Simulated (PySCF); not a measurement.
# C₃H₈FNSi: core binding energies at several levels of theory

Aim: compute the core binding energies of C₃H₈FNSi (`C=C(CF)[SiH2]N`) at several levels, and see how far they spread and what each costs.

Computed with PySCF 2.14.0, with density-fitted response routines of our own, on a single molecule in the gas phase. Atoms count from 0, in the outputs and in this text.

## 1. The starting structure

14 atoms, charge 0, multiplicity 1; geometry from: GFN2-xTB. The atoms were then displaced at random by about 0.01 Å, so the start is not that level's minimum.

Bonds of the start (Å): C0–C1 1.29, C1–C2 1.50, C2–F3 1.32, C1–Si4 1.89, Si4–N5 1.71, C0–H6 1.09, C0–H7 1.10, C2–H8 1.12, C2–H9 1.10, Si4–H10 1.49, Si4–H11 1.47, N5–H12 1.01, N5–H13 0.99.

## 2. Optimising the geometry at PBE0-D3(BJ)/def2-SVP

What the job is given:

```
{"job": {"xc": "PBE0", "basis": "def2-SVP", "d3": "d3bj", "grid": 1, "shake": 0.01, "kind": "geom"}, "charge": 0, "multiplicity": 1}
C     -1.280910     1.021600    -0.797180
C     -0.656820     0.194310    -0.022040
C     -1.285330    -1.101430     0.393430
F     -2.494110    -1.296160    -0.110490
Si     1.088070     0.519640     0.623530
N      2.154880    -0.055100    -0.583880
H     -2.283390     0.841190    -1.175330
H     -0.844010     1.987580    -1.104330
H     -1.361040    -1.138860     1.512970
H     -0.660200    -1.949650     0.073060
H      1.206470    -0.130170     1.960240
H      1.359230     1.958910     0.765550
H      1.913250    -0.891870    -1.098590
H      3.136770     0.024930    -0.444680
```

Command:

```console
$ OMP_NUM_THREADS=1 python probes_run.py task.json out
```

One launch serves the whole session: the jobs run in the order shown.

The program printed:

```text
step   0  E = -562.49312931  max force = 0.048229
step   1  E = -562.49843771  max force = 0.011729
step   2  E = -562.49890185  max force = 0.005742
step   3  E = -562.49898779  max force = 0.002132
step   4  E = -562.49902691  max force = 0.001335
step   5  E = -562.49904260  max force = 0.000806
step   6  E = -562.49906013  max force = 0.001040
step   7  E = -562.49906933  max force = 0.001241
step   8  E = -562.49907611  max force = 0.000830
step   9  E = -562.49908326  max force = 0.000411
optimisation converged
```

It took 64 s on 1 thread of Arm Neoverse V2, shared host; peak memory 0.5 GiB.

The steps of the relaxation:

```tsv
step	energy from step 0 (eV)	largest force component (eV/Å)
0	0.0000	2.4800
1	-0.1444	0.6031
2	-0.1571	0.2953
3	-0.1594	0.1096
4	-0.1605	0.0686
5	-0.1609	0.0414
6	-0.1614	0.0535
7	-0.1616	0.0638
8	-0.1618	0.0427
9	-0.1620	0.0211
```

Distances of close pairs at the start and the end, largest changes first:

```tsv
bond	before (Å)	after (Å)	change (Å)
C2–F3	1.324	1.370	+0.046
C0–C1	1.294	1.339	+0.045
Si4–H11	1.471	1.493	+0.022
Si4–N5	1.711	1.732	+0.021
N5–H13	0.995	1.014	+0.019
C2–H8	1.123	1.106	-0.017
Si4–H10	1.491	1.506	+0.015
C0–H7	1.104	1.094	-0.010
```

The next job starts from the end point, and lists it.

```tsv
at the end point	value
point group (found at 0.08 Å tolerance)	C1
rotational constants (GHz, main isotopes)	5.649, 1.432, 1.330
dipole moment (D)	2.15
```

## 3. X-ray photoelectron lines: SCAN, X2C

What the job is given:

```
{"job": {"kind": "xps"}, "charge": 0, "multiplicity": 1}
C     -1.578861     0.772659    -1.078180
C     -1.012167    -0.062195    -0.198357
C     -1.762374    -1.248246     0.326540
F     -3.035072    -1.328206    -0.173223
Si     0.749288     0.231405     0.394254
N      1.842538    -0.355417    -0.813724
H     -2.599743     0.606708    -1.437261
H     -1.046089     1.646203    -1.466061
H     -1.821556    -1.204038     1.429699
H     -1.231075    -2.185040     0.070561
H      0.870195    -0.420436     1.745979
H      1.001000     1.691541     0.580197
H      1.627707    -1.222621    -1.293164
H      2.843483    -0.255817    -0.685341
```

Level: delta-SCF UKS SCAN, pcX-2 on the ionised atom, pcseg-1 elsewhere, spin-free X2C.

The program printed:

```text
ground state, core basis on atom 0 (C), 159 functions
  cycle   1  E = -563.66818166  |g| = 6.55e-01
  cycle   2  E = -563.53938045  |g| = 1.00e+00
  cycle   3  E = -563.75688829  |g| = 1.09e-01
  cycle   4  E = -563.75895391  |g| = 6.47e-02
  cycle   5  E = -563.75997804  |g| = 2.07e-02
  cycle   6  E = -563.76007555  |g| = 7.18e-03
  cycle   7  E = -563.76008902  |g| = 1.35e-03
  cycle   8  E = -563.76009026  |g| = 4.78e-04
  E(ground) = -563.79830319 Eh
hole in C 1s of atom 0
  cycle   1  E = -552.50913860  |g| = 1.51e+00
  cycle   2  E = -550.49630955  |g| = 2.16e+00
  cycle   3  E = -552.68610981  |g| = 8.82e-01
  cycle   4  E = -553.03042654  |g| = 3.62e-01
  cycle   5  E = -553.07689794  |g| = 1.92e-01
  cycle   6  E = -553.09246446  |g| = 6.54e-02
  cycle   7  E = -553.09425852  |g| = 1.78e-02
  cycle   8  E = -553.09441459  |g| = 6.69e-03
  cycle   9  E = -553.09444585  |g| = 3.78e-03
  cycle  10  E = -553.09445851  |g| = 1.99e-03
  cycle  11  E = -553.09446437  |g| = 9.71e-04
  cycle  12  E = -553.09446665  |g| = 4.66e-04
  E(ion) = -553.13195270 Eh   <S^2> = 0.7913   hole on atom = 1.000   binding energy = 290.246 eV
ground state, core basis on atom 1 (C), 159 functions
  cycle   1  E = -563.76108114  |g| = 6.25e-02
  cycle   2  E = -563.76031320  |g| = 6.10e-02
  cycle   3  E = -563.76082243  |g| = 4.20e-02
  cycle   4  E = -563.76129980  |g| = 5.60e-03
  cycle   5  E = -563.76130848  |g| = 1.25e-03
  cycle   6  E = -563.76130777  |g| = 3.08e-04
  E(ground) = -563.79992979 Eh
hole in C 1s of atom 1
  cycle   1  E = -552.51036031  |g| = 1.52e+00
  cycle   2  E = -549.94788416  |g| = 2.39e+00
  cycle   3  E = -552.67269366  |g| = 8.88e-01
  cycle   4  E = -553.03580944  |g| = 3.61e-01
  cycle   5  E = -553.08034841  |g| = 1.81e-01
  cycle   6  E = -553.09425770  |g| = 6.54e-02
  cycle   7  E = -553.09650652  |g| = 1.50e-02
  cycle   8  E = -553.09669453  |g| = 6.33e-03
  cycle   9  E = -553.09676450  |g| = 5.37e-03
  cycle  10  E = -553.09681036  |g| = 3.40e-03
  cycle  11  E = -553.09684237  |g| = 2.37e-03
  cycle  12  E = -553.09685754  |g| = 1.25e-03
  cycle  13  E = -553.09686376  |g| = 6.76e-04
  cycle  14  E = -553.09686445  |g| = 2.63e-04
  E(ion) = -553.13428773 Eh   <S^2> = 0.8221   hole on atom = 1.000   binding energy = 290.227 eV
ground state, core basis on atom 2 (C), 159 functions
  cycle   1  E = -563.76251363  |g| = 5.89e-02
  cycle   2  E = -563.76228944  |g| = 3.67e-02
  cycle   3  E = -563.76216342  |g| = 4.21e-02
  cycle   4  E = -563.76259751  |g| = 6.50e-03
  cycle   5  E = -563.76260884  |g| = 8.08e-04
  cycle   6  E = -563.76260973  |g| = 3.24e-04
  E(ground) = -563.80046561 Eh
hole in C 1s of atom 2
  cycle   1  E = -552.43518811  |g| = 1.50e+00
  cycle   2  E = -549.06811326  |g| = 2.67e+00
  cycle   3  E = -552.52768320  |g| = 1.02e+00
  cycle   4  E = -552.92143219  |g| = 4.19e-01
  cycle   5  E = -552.98106773  |g| = 1.56e-01
  cycle   6  E = -552.98638784  |g| = 7.96e-02
  cycle   7  E = -552.98892558  |g| = 1.89e-02
  cycle   8  E = -552.98904133  |g| = 1.24e-02
  cycle   9  E = -552.98912674  |g| = 4.10e-03
  cycle  10  E = -552.98913574  |g| = 1.32e-03
  cycle  11  E = -552.98914060  |g| = 6.53e-04
  cycle  12  E = -552.98914166  |g| = 4.50e-04
  E(ion) = -553.02730136 Eh   <S^2> = 0.7715   hole on atom = 1.000   binding energy = 293.153 eV
ground state, core basis on atom 3 (F), 159 functions
  cycle   1  E = -563.80369153  |g| = 1.16e-01
  cycle   2  E = -563.80346425  |g| = 5.17e-02
  cycle   3  E = -563.80335351  |g| = 5.95e-02
  cycle   4  E = -563.80383135  |g| = 6.59e-03
  cycle   5  E = -563.80384237  |g| = 1.48e-03
  cycle   6  E = -563.80384349  |g| = 2.33e-04
  E(ground) = -563.84433753 Eh
hole in F 1s of atom 3
  cycle   1  E = -537.46045732  |g| = 2.58e+00
  cycle   2  E = -535.54524403  |g| = 2.61e+00
  cycle   3  E = -537.44438436  |g| = 1.31e+00
  cycle   4  E = -538.31075200  |g| = 3.34e-01
  cycle   5  E = -538.31972881  |g| = 2.45e-01
  cycle   6  E = -538.34624155  |g| = 1.00e-01
  cycle   7  E = -538.35137109  |g| = 2.88e-02
  cycle   8  E = -538.35177843  |g| = 5.88e-03
  cycle   9  E = -538.35179595  |g| = 7.99e-04
  cycle  10  E = -538.35179581  |g| = 4.45e-04
  E(ion) = -538.39801249 Eh   <S^2> = 0.7570   hole on atom = 1.000   binding energy = 692.430 eV
ground state, core basis on atom 4 (Si), 170 functions
  cycle   1  E = -563.85723029  |g| = 2.93e-01
  cycle   2  E = -563.85639014  |g| = 9.96e-02
  cycle   3  E = -563.85490009  |g| = 1.30e-01
  cycle   4  E = -563.85778150  |g| = 2.12e-02
  cycle   5  E = -563.85787104  |g| = 7.89e-03
  cycle   6  E = -563.85788870  |g| = 6.66e-04
  cycle   7  E = -563.85788905  |g| = 1.36e-04
  E(ground) = -563.85463256 Eh
hole in Si 1s of atom 4
  cycle   1  E = -494.92623476  |g| = 4.35e+00
  cycle   2  E = -494.85598770  |g| = 2.21e+00
  cycle   3  E = -495.41202837  |g| = 9.75e-01
  cycle   4  E = -495.86024902  |g| = 4.71e-01
  cycle   5  E = -495.95573374  |g| = 2.24e-01
  cycle   6  E = -495.98191552  |g| = 4.75e-02
  cycle   7  E = -495.98283302  |g| = 2.07e-02
  cycle   8  E = -495.98303649  |g| = 7.87e-03
  cycle   9  E = -495.98305932  |g| = 3.67e-03
  cycle  10  E = -495.98306677  |g| = 7.29e-04
  cycle  11  E = -495.98306767  |g| = 2.63e-04
  E(ion) = -495.98786698 Eh   <S^2> = 0.7522   hole on atom = 1.000   binding energy = 1846.749 eV
hole in Si 2p of atom 4
  cycle   1  E = -559.58748105  |g| = 1.24e+00
  cycle   2  E = -559.34451775  |g| = 1.19e+00
  cycle   3  E = -559.80204743  |g| = 4.35e-01
  cycle   4  E = -559.89304864  |g| = 1.87e-01
  cycle   5  E = -559.90852245  |g| = 7.80e-02
  cycle   6  E = -559.91165285  |g| = 2.26e-02
  cycle   7  E = -559.91191949  |g| = 5.81e-03
  cycle   8  E = -559.91193004  |g| = 3.48e-03
  cycle   9  E = -559.91193688  |g| = 8.01e-04
  cycle  10  E = -559.91193793  |g| = 2.96e-04
  E(ion) = -559.91951281 Eh   <S^2> = 0.7520   hole on atom = 1.003   binding energy = 107.080 eV
  2p3/2 = 106.882 eV   2p1/2 = 107.505 eV
ground state, core basis on atom 5 (N), 159 functions
  cycle   1  E = -563.77295510  |g| = 7.62e-02
  cycle   2  E = -563.77293758  |g| = 2.73e-02
  cycle   3  E = -563.77293517  |g| = 2.92e-02
  cycle   4  E = -563.77311517  |g| = 5.35e-03
  cycle   5  E = -563.77312047  |g| = 8.26e-04
  cycle   6  E = -563.77312120  |g| = 3.96e-04
  E(ground) = -563.80961273 Eh
hole in N 1s of atom 5
  cycle   1  E = -548.20159253  |g| = 1.86e+00
  cycle   2  E = -547.02189454  |g| = 2.22e+00
  cycle   3  E = -548.77100311  |g| = 5.14e-01
  cycle   4  E = -548.84939866  |g| = 3.04e-01
  cycle   5  E = -548.89502663  |g| = 1.09e-01
  cycle   6  E = -548.89923831  |g| = 6.29e-02
  cycle   7  E = -548.90133834  |g| = 8.24e-03
  cycle   8  E = -548.90137861  |g| = 3.89e-03
  cycle   9  E = -548.90138591  |g| = 1.53e-03
  cycle  10  E = -548.90138740  |g| = 6.89e-04
  cycle  11  E = -548.90138718  |g| = 3.97e-04
  E(ion) = -548.93661134 Eh   <S^2> = 0.7646   hole on atom = 1.000   binding energy = 404.715 eV
```

Run time: 55 s. Hardware: 1 thread of Arm Neoverse V2, shared host; peak memory 0.68 GiB.

Binding energies by hole, beside the orbital energy of the ground state; the difference holds orbital relaxation and, for a density functional, its self-interaction error:

```tsv
hole	stands for	environment	ΔSCF (eV; 2p as the shell's mean)	−ε (eV)	⟨S²⟩
C1s on C0	C0	terminal =CH2 carbon	290.25	273.8	0.791
C1s on C1	C1	fully substituted alkene carbon	290.23	273.8	0.822
C1s on C2	C2	allylic sp3 CH2 bonded to F	293.15	275.9	0.771
F1s on F3	F3	fluorine on an sp3 carbon	692.43	666.4	0.757
Si1s on Si4	Si4	silicon bonded to C, N, 2 H	1846.75	1793.5	0.752
Si2p on Si4	Si4	silicon bonded to C, N, 2 H	107.09	96.3	0.752
N1s on N5	N5	nitrogen bonded to Si, 2 H	404.71	385.6	0.765
```

With the spin-orbit splitting: Si4 2p3/2 106.88, 2p1/2 107.51 eV. The table gives each 2p level as the mean over the whole 2p shell (two parts 2p3/2, one part 2p1/2), which differs a little from the single hole in the log.

## 4. Core holes by ΔSCF: B3LYP, X2C

Settings changed since step 3:

```diff
@@ -1,2 +1,2 @@
-{"job": {"kind": "xps"}, "charge": 0, "multiplicity": 1}
+{"job": {"kind": "xps", "xc": "B3LYP"}, "charge": 0, "multiplicity": 1}
 C     -1.578861     0.772659    -1.078180
```

Method: delta-SCF UKS B3LYP, pcX-2 on the ionised atom, pcseg-1 elsewhere, spin-free X2C.

The program printed:

```text
ground state, core basis on atom 0 (C), 159 functions
  cycle   1  E = -563.82727292  |g| = 6.08e-01
  cycle   2  E = -563.74613462  |g| = 8.81e-01
  cycle   3  E = -563.90211253  |g| = 8.53e-02
  cycle   4  E = -563.90331669  |g| = 4.94e-02
  cycle   5  E = -563.90391985  |g| = 1.17e-02
  cycle   6  E = -563.90394963  |g| = 4.40e-03
  cycle   7  E = -563.90395416  |g| = 4.51e-04
  E(ground) = -563.90368178 Eh
hole in C 1s of atom 0
  cycle   1  E = -552.65728828  |g| = 1.51e+00
  cycle   2  E = -550.76369063  |g| = 2.13e+00
  cycle   3  E = -552.87338069  |g| = 8.41e-01
  cycle   4  E = -553.18801937  |g| = 3.03e-01
  cycle   5  E = -553.22392412  |g| = 1.39e-01
  cycle   6  E = -553.23193998  |g| = 4.23e-02
  cycle   7  E = -553.23266632  |g| = 1.32e-02
  cycle   8  E = -553.23275061  |g| = 3.21e-03
  cycle   9  E = -553.23276108  |g| = 1.65e-03
  cycle  10  E = -553.23276612  |g| = 1.01e-03
  cycle  11  E = -553.23276832  |g| = 4.79e-04
  E(ion) = -553.23245852 Eh   <S^2> = 0.7707   hole on atom = 1.000   binding energy = 290.379 eV
ground state, core basis on atom 1 (C), 159 functions
  cycle   1  E = -563.90468138  |g| = 4.33e-02
  cycle   2  E = -563.90451504  |g| = 3.09e-02
  cycle   3  E = -563.90459179  |g| = 2.55e-02
  cycle   4  E = -563.90475710  |g| = 3.36e-03
  cycle   5  E = -563.90475965  |g| = 2.35e-04
  E(ground) = -563.90452071 Eh
hole in C 1s of atom 1
  cycle   1  E = -552.66062463  |g| = 1.53e+00
  cycle   2  E = -550.55274564  |g| = 2.32e+00
  cycle   3  E = -552.93722470  |g| = 7.66e-01
  cycle   4  E = -553.19121562  |g| = 3.22e-01
  cycle   5  E = -553.23148283  |g| = 1.09e-01
  cycle   6  E = -553.23643810  |g| = 3.35e-02
  cycle   7  E = -553.23697114  |g| = 8.50e-03
  cycle   8  E = -553.23703257  |g| = 2.92e-03
  cycle   9  E = -553.23705449  |g| = 2.02e-03
  cycle  10  E = -553.23706581  |g| = 1.19e-03
  cycle  11  E = -553.23706867  |g| = 5.31e-04
  cycle  12  E = -553.23706838  |g| = 1.20e-04
  E(ion) = -553.23681992 Eh   <S^2> = 0.7758   hole on atom = 1.000   binding energy = 290.283 eV
ground state, core basis on atom 2 (C), 159 functions
  cycle   1  E = -563.90553263  |g| = 4.83e-02
  cycle   2  E = -563.90541695  |g| = 3.76e-02
  cycle   3  E = -563.90562685  |g| = 1.67e-02
  cycle   4  E = -563.90567406  |g| = 3.29e-03
  cycle   5  E = -563.90567557  |g| = 6.76e-04
  cycle   6  E = -563.90567614  |g| = 1.75e-04
  E(ground) = -563.90562219 Eh
hole in C 1s of atom 2
  cycle   1  E = -552.58170059  |g| = 1.51e+00
  cycle   2  E = -549.43801661  |g| = 2.61e+00
  cycle   3  E = -552.74261962  |g| = 9.41e-01
  cycle   4  E = -553.07591218  |g| = 3.63e-01
  cycle   5  E = -553.12384845  |g| = 1.20e-01
  cycle   6  E = -553.12775019  |g| = 5.82e-02
  cycle   7  E = -553.12905319  |g| = 1.35e-02
  cycle   8  E = -553.12913755  |g| = 5.46e-03
  cycle   9  E = -553.12915134  |g| = 2.01e-03
  cycle  10  E = -553.12915346  |g| = 5.74e-04
  cycle  11  E = -553.12915445  |g| = 1.96e-04
  E(ion) = -553.12913186 Eh   <S^2> = 0.7611   hole on atom = 1.000   binding energy = 293.243 eV
ground state, core basis on atom 3 (F), 159 functions
  cycle   1  E = -563.95322974  |g| = 8.37e-02
  cycle   2  E = -563.95297215  |g| = 5.47e-02
  cycle   3  E = -563.95316217  |g| = 3.99e-02
  cycle   4  E = -563.95339324  |g| = 5.29e-03
  cycle   5  E = -563.95340090  |g| = 5.63e-04
  cycle   6  E = -563.95340158  |g| = 5.28e-05
  E(ground) = -563.95318451 Eh
hole in F 1s of atom 3
  cycle   1  E = -537.62147402  |g| = 2.60e+00
  cycle   2  E = -535.77386035  |g| = 2.61e+00
  cycle   3  E = -537.73536211  |g| = 1.24e+00
  cycle   4  E = -538.48322724  |g| = 3.13e-01
  cycle   5  E = -538.50183781  |g| = 1.85e-01
  cycle   6  E = -538.51592703  |g| = 7.11e-02
  cycle   7  E = -538.51820990  |g| = 2.17e-02
  cycle   8  E = -538.51842507  |g| = 4.34e-03
  cycle   9  E = -538.51843547  |g| = 4.02e-04
  E(ion) = -538.51844622 Eh   <S^2> = 0.7548   hole on atom = 1.000   binding energy = 692.114 eV
ground state, core basis on atom 4 (Si), 170 functions
  cycle   1  E = -563.97379166  |g| = 1.69e-01
  cycle   2  E = -563.97368676  |g| = 6.12e-02
  cycle   3  E = -563.97362375  |g| = 5.70e-02
  cycle   4  E = -563.97417724  |g| = 1.32e-02
  cycle   5  E = -563.97421033  |g| = 3.63e-03
  cycle   6  E = -563.97421291  |g| = 3.56e-04
  E(ground) = -563.97408201 Eh
hole in Si 1s of atom 4
  cycle   1  E = -495.08086027  |g| = 4.39e+00
  cycle   2  E = -495.31172891  |g| = 2.06e+00
  cycle   3  E = -495.85648793  |g| = 7.43e-01
  cycle   4  E = -496.08562321  |g| = 3.62e-01
  cycle   5  E = -496.14614545  |g| = 1.35e-01
  cycle   6  E = -496.15498782  |g| = 2.57e-02
  cycle   7  E = -496.15529125  |g| = 8.83e-03
  cycle   8  E = -496.15532900  |g| = 2.73e-03
  cycle   9  E = -496.15533173  |g| = 5.47e-04
  cycle  10  E = -496.15533169  |g| = 1.79e-04
  E(ion) = -496.15520373 Eh   <S^2> = 0.7517   hole on atom = 1.000   binding energy = 1845.446 eV
hole in Si 2p of atom 4
  cycle   1  E = -559.71134298  |g| = 1.23e+00
  cycle   2  E = -559.64137570  |g| = 1.06e+00
  cycle   3  E = -559.98885870  |g| = 3.01e-01
  cycle   4  E = -560.03038320  |g| = 1.28e-01
  cycle   5  E = -560.03752800  |g| = 4.70e-02
  cycle   6  E = -560.03858830  |g| = 1.21e-02
  cycle   7  E = -560.03866656  |g| = 1.94e-03
  cycle   8  E = -560.03866698  |g| = 9.72e-04
  cycle   9  E = -560.03866801  |g| = 2.43e-04
  E(ion) = -560.03852525 Eh   <S^2> = 0.7521   hole on atom = 1.002   binding energy = 107.092 eV
  2p3/2 = 106.879 eV   2p1/2 = 107.498 eV
ground state, core basis on atom 5 (N), 159 functions
  cycle   1  E = -563.91567804  |g| = 5.46e-02
  cycle   2  E = -563.91566006  |g| = 2.26e-02
  cycle   3  E = -563.91567598  |g| = 2.21e-02
  cycle   4  E = -563.91577737  |g| = 2.82e-03
  cycle   5  E = -563.91577895  |g| = 4.48e-04
  E(ground) = -563.91560051 Eh
hole in N 1s of atom 5
  cycle   1  E = -548.35393998  |g| = 1.87e+00
  cycle   2  E = -547.89902903  |g| = 1.96e+00
  cycle   3  E = -549.01309978  |g| = 2.96e-01
  cycle   4  E = -549.03799765  |g| = 1.13e-01
  cycle   5  E = -549.04449186  |g| = 3.78e-02
  cycle   6  E = -549.04512428  |g| = 1.61e-02
  cycle   7  E = -549.04525746  |g| = 2.46e-03
  cycle   8  E = -549.04526170  |g| = 1.05e-03
  cycle   9  E = -549.04526167  |g| = 5.83e-04
  cycle  10  E = -549.04526193  |g| = 1.68e-04
  E(ion) = -549.04511532 Eh   <S^2> = 0.7584   hole on atom = 1.000   binding energy = 404.647 eV
```

Run time: 76 s. Hardware: 1 thread of Arm Neoverse V2, shared host; peak memory 0.74 GiB.

Binding energies by hole, beside the orbital energy of the ground state; the difference holds orbital relaxation and, for a density functional, its self-interaction error:

```tsv
hole	stands for	environment	ΔSCF (eV; 2p as the shell's mean)	−ε (eV)	⟨S²⟩
C1s on C0	C0	terminal =CH2 carbon	290.38	277.1	0.771
C1s on C1	C1	fully substituted alkene carbon	290.28	277.1	0.776
C1s on C2	C2	allylic sp3 CH2 bonded to F	293.24	279.2	0.761
F1s on F3	F3	fluorine on an sp3 carbon	692.11	671.8	0.755
Si1s on Si4	Si4	silicon bonded to C, N, 2 H	1845.45	1803.0	0.752
Si2p on Si4	Si4	silicon bonded to C, N, 2 H	107.09	98.9	0.752
N1s on N5	N5	nitrogen bonded to Si, 2 H	404.65	389.3	0.758
```

With the spin-orbit splitting: Si4 2p3/2 106.88, 2p1/2 107.50 eV. The table gives each 2p level as the mean over the whole 2p shell (two parts 2p3/2, one part 2p1/2), which differs a little from the single hole in the log.

[end of part 1 of 4]
